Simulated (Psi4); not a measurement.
# ZrCl4 (SMILES Cl[Zr](Cl)(Cl)Cl): revPBE/def2-SVP (core potential)

Aim: the energy change on altering one bond length of ZrCl4 at revPBE/def2-SVP (core potential), from 2 runs. The job is set up through a QCSchema input.

The results are computed with Psi4 1.11.

12 further runs of the same task are left out: 11 that didn't finish, 1 set aside as unsound or not needed.

**1. The molecule**

ZrCl4 has 5 atoms, charge 0, and is taken as a singlet. As SMILES, `Cl[Zr](Cl)(Cl)Cl`. Geometry: relaxed at PBE0-D4/def2-TZVP.

Bond lengths: Cl1–Zr2 2.316 Å, Zr2–Cl3 2.316 Å, Zr2–Cl4 2.316 Å, Zr2–Cl5 2.316 Å. Angles: Cl1–Zr2–Cl3 109.5°, Cl1–Zr2–Cl4 109.5°, Cl1–Zr2–Cl5 109.5°, Cl3–Zr2–Cl4 109.5°, Cl3–Zr2–Cl5 109.5°, Cl4–Zr2–Cl5 109.5°.

**2. The energy at revPBE/def2-SVP (core potential)**

Input file input.json:

```json
{
  "schema_name": "qcschema_input",
  "schema_version": 1,
  "molecule": {
    "schema_name": "qcschema_molecule",
    "schema_version": 2,
    "symbols": ["Cl", "Zr", "Cl", "Cl", "Cl"],
    "geometry": [-0.20781318, -0.43614879, 4.34979049, 3.779e-05, 0.0, -3.779e-05, 2.92038275, -2.8331152, -1.61242771, -3.93393736, -0.81273341, -1.73714964, 1.2212922, 4.0820163, -1.00017535],
    "molecular_charge": 0,
    "molecular_multiplicity": 1,
    "fix_symmetry": "c1",
    "fix_com": true,
    "fix_orientation": true
  },
  "driver": "energy",
  "model": {
    "method": "revpbe",
    "basis": "def2-SVP"
  },
  "keywords": {
    "puream": true,
    "e_convergence": 1e-09,
    "d_convergence": 1e-08,
    "scf_type": "pk",
    "dft_radial_points": 99,
    "dft_spherical_points": 590,
    "scf_properties": ["QUADRUPOLE", "WIBERG_LOWDIN_INDICES", "MULLIKEN_CHARGES"]
  }
}
```

Launch:

```bash
$ psi4 --qcschema input.json -n 1 --memory 2200MB
```

stdout:

```text
[...]
    !!!  WARNING: ECP capability is in beta. Please check occupations closely.  !!!
[...]
  Running in c1 symmetry.
[...]
  Nuclear repulsion =  429.068128173606567
[...]
  Multiplicity = 1
[...]
  Nalpha       = 40
  Nbeta        = 40
[...]
    Number of basis functions: 103
[...]
   @RKS iter   1: -1887.17215445335705   -4.32254e-01   4.86869e-03 DIIS/ADIIS
[...]
   @RKS iter  12: -1887.29825866476563    1.59162e-12   2.35625e-09 DIIS
[...]
    Orbital Energies [Eh]
    ---------------------
    Doubly Occupied:
       1A   -100.674438     2A   -100.674391     3A   -100.674390
       4A   -100.674388     5A     -9.198452     6A     -9.198421
       7A     -9.198419     8A     -9.198417     9A     -7.017855
      10A     -7.017833    11A     -7.017831    12A     -7.017830
      13A     -7.015378    14A     -7.015378    15A     -7.015362
      16A     -7.015361    17A     -7.015360    18A     -7.015345
      19A     -7.015345    20A     -7.015344    21A     -2.077465
      22A     -1.252277    23A     -1.252276    24A     -1.252276
      25A     -0.757389    26A     -0.747921    27A     -0.747919
      28A     -0.747917    29A     -0.362109    30A     -0.356150
      31A     -0.356149    32A     -0.356147    33A     -0.340235
      34A     -0.340235    35A     -0.320871    36A     -0.320870
[...]
  @RKS Final Energy: -1887.29825866476563
   => Energetics <=
    Nuclear Repulsion Energy =            429.0681281736065671
    One-Electron Energy =               -3475.3969424837164297
    Two-Electron Energy =                1277.6942936932171051
    DFT Exchange-Correlation Energy =    -118.6637380478728971
    Empirical Dispersion Energy =           0.0000000000000000
    VV10 Nonlocal Energy =                  0.0000000000000000
    Total Energy =                      -1887.2982586647656262
[...]
 Multipole Moments:
 ------------------------------------------------------------------------------------
     Multipole            Electronic (a.u.)      Nuclear  (a.u.)        Total (a.u.)
 ------------------------------------------------------------------------------------
 L = 1.  Multiply by 2.5417464519 to convert [e a0] to [Debye]
 Dipole X            :          0.0008349           -0.0008315            0.0000034
 Dipole Y            :         -0.0003233            0.0003213           -0.0000020
 Dipole Z            :         -0.0002108            0.0001890           -0.0000219
 Magnitude           :                                                    0.0000222
 L = 2.  Multiply by 1.3450342976 to convert [e a0^2] to [Debye ang]
 Quadrupole XX       :       -489.7237571          434.1670718          -55.5566854
 Quadrupole XY       :          0.0098042           -0.0096271            0.0001771
[...]
  Mulliken Charges: (a.u.)
   Center  Symbol    Alpha    Beta     Spin     Total
       1    CL     8.58748  8.58748  0.00000 -0.17495
       2    ZR     5.65008  5.65008  0.00000  0.69983
       3    CL     8.58748  8.58748  0.00000 -0.17497
       4    CL     8.58748  8.58748  0.00000 -0.17495
       5    CL     8.58748  8.58748  0.00000 -0.17496
   Total alpha = 40.00000, Total beta = 40.00000, Total charge = -0.00000
  Wiberg Bond Indices using Orthogonal Lowdin Orbitals:
[...]
```

The result, in JSON:

```text
{
 "driver": "energy",
 "model": {
  "method": "revpbe",
  "basis": "def2-SVP"
 },
 "success": true,
 "return_result": -1887.2982586647656,
 "properties": {
  "calcinfo_nbasis": 103,
  "calcinfo_nmo": 103,
  "calcinfo_nalpha": 40,
  "calcinfo_nbeta": 40,
  "calcinfo_natom": 5,
  "nuclear_repulsion_energy": 429.06812817360657,
  "return_energy": -1887.2982586647656,
  "scf_one_electron_energy": -3475.3969424837164,
  "scf_two_electron_energy": 1277.694293693217,
  "scf_xc_energy": -118.6637380478729,
  "scf_dipole_moment": [3.393050986733037e-06, -1.9581491637887805e-06, -2.1874991044446013e-05],
  "scf_total_energy": -1887.2982586647656,
  "scf_iterations": 12
 }
}
```

It took 17 s on 1 thread of Intel Xeon Platinum 8259CL at 2.50GHz (Skylake/Cascade Lake), shared host; peak memory 0.97 GiB.

**3. The distorted shape**

Input file input.json:

```json
{
  "schema_name": "qcschema_input",
  "schema_version": 1,
  "molecule": {
    "schema_name": "qcschema_molecule",
    "schema_version": 2,
    "symbols": ["Cl", "Zr", "Cl", "Cl", "Cl"],
    "geometry": [0.38233317, -0.31422933, 4.61037994, 0.59018415, 0.12191946, 0.26055166, 3.5105291, -2.71119574, -1.35183826, -3.93393736, -0.81273341, -1.73714964, 1.81143855, 4.20393576, -0.73958589],
    "molecular_charge": 0,
    "molecular_multiplicity": 1,
    "fix_symmetry": "c1"
  },
  "driver": "energy",
  "model": {
    "method": "revpbe",
    "basis": "def2-SVP"
  },
  "keywords": {
    "puream": true,
    "e_convergence": 1e-09,
    "d_convergence": 1e-08,
    "scf_type": "pk",
    "dft_radial_points": 99,
    "dft_spherical_points": 590
  }
}
```

Launch:

```bash
$ psi4 --qcschema input.json -n 1 --memory 2200MB
```

stdout:

```text
[...]
    !!!  WARNING: ECP capability is in beta. Please check occupations closely.  !!!
[...]
  Running in c1 symmetry.
[...]
  Nuclear repulsion =  414.386545332530488
[...]
  Multiplicity = 1
[...]
  Nalpha       = 40
  Nbeta        = 40
[...]
    Number of basis functions: 103
[...]
   @RKS iter   1: -1887.15477723977938   -5.30427e-01   4.82171e-03 ADIIS/DIIS
[...]
   @RKS iter  13: -1887.28121640202812   -4.77485e-12   1.81810e-09 DIIS
[...]
    Orbital Energies [Eh]
    ---------------------
    Doubly Occupied:
       1A   -100.687086     2A   -100.687051     3A   -100.687050
       4A   -100.645224     5A     -9.210977     6A     -9.210953
       7A     -9.210952     8A     -9.164817     9A     -7.030412
      10A     -7.030396    11A     -7.030395    12A     -7.028005
      13A     -7.028001    14A     -7.027998    15A     -7.027805
      16A     -7.027802    17A     -7.027783    18A     -6.985781
      19A     -6.981621    20A     -6.981621    21A     -2.097473
      22A     -1.271287    23A     -1.271286    24A     -1.265859
      25A     -0.766760    26A     -0.759625    27A     -0.759623
      28A     -0.707684    29A     -0.372319    30A     -0.367040
      31A     -0.367038    32A     -0.345753    33A     -0.345751
      34A     -0.338065    35A     -0.323704    36A     -0.323704
[...]
  @RKS Final Energy: -1887.28121640202812
   => Energetics <=
    Nuclear Repulsion Energy =            414.3865453325304884
    One-Electron Energy =               -3445.9159903180157016
    Two-Electron Energy =                1262.8425941164455253
    DFT Exchange-Correlation Energy =    -118.5943655329886326
    Empirical Dispersion Energy =           0.0000000000000000
    VV10 Nonlocal Energy =                  0.0000000000000000
    Total Energy =                      -1887.2812164020281216
[...]
 Multipole Moments:
 ------------------------------------------------------------------------------------
     Multipole            Electronic (a.u.)      Nuclear  (a.u.)        Total (a.u.)
 ------------------------------------------------------------------------------------
 L = 1.  Multiply by 2.5417464519 to convert [e a0] to [Debye]
 Dipole X            :          3.4694106           -2.8487164            0.6206943
 Dipole Y            :          0.7164381           -0.5882045            0.1282336
 Dipole Z            :          1.5305545           -1.2565056            0.2740489
 Magnitude           :                                                    0.6905129
[...]
```

The result, in JSON:

```text
{
 "driver": "energy",
 "model": {
  "method": "revpbe",
  "basis": "def2-SVP"
 },
 "success": true,
 "return_result": -1887.2812164020281,
 "properties": {
  "calcinfo_nbasis": 103,
  "calcinfo_nmo": 103,
  "calcinfo_nalpha": 40,
  "calcinfo_nbeta": 40,
  "calcinfo_natom": 5,
  "nuclear_repulsion_energy": 414.3865453325305,
  "return_energy": -1887.2812164020281,
  "scf_one_electron_energy": -3445.9159903180157,
  "scf_two_electron_energy": 1262.8425941164455,
  "scf_xc_energy": -118.59436553298863,
  "scf_dipole_moment": [0.6206942583729251, 0.12823359917972577, 0.27404893864642554],
  "scf_total_energy": -1887.2812164020281,
  "scf_iterations": 13
 }
}
```

Run time: 17 s. Hardware: 1 thread of Intel Xeon Platinum 8259CL at 2.50GHz (Skylake/Cascade Lake), shared host; peak memory 0.96 GiB.

**4. Outcome**

At revPBE/def2-SVP (core potential):

| quantity | value |
| --- | --- |
| first shape: total energy | -1887.29826 Eh |
| first shape: dipole moment | 0.00 D |
| first shape: HOMO energy | -8.25 eV |
| first shape: LUMO energy | -3.28 eV |
| first shape: HOMO–LUMO gap | 4.97 eV |
| distorted shape: total energy | -1887.28122 Eh |
| distorted shape: dipole moment | 1.76 D |
| distorted shape: HOMO energy | -7.44 eV |
| distorted shape: LUMO energy | -3.76 eV |
| distorted shape: HOMO–LUMO gap | 3.69 eV |
| energy change with the Zr2–Cl4 bond stretched from 2.316 to 2.663 Å | 0.464 eV |

**Reading.** With the Zr2–Cl4 bond stretched from 2.316 to 2.663 Å the energy rises by 0.46 eV (44.7 kJ/mol). The first shape isn't relaxed at this level, so the change isn't measured from a minimum. Mulliken charges (first shape) run from -0.17 on Cl3 to +0.70 on Zr2.
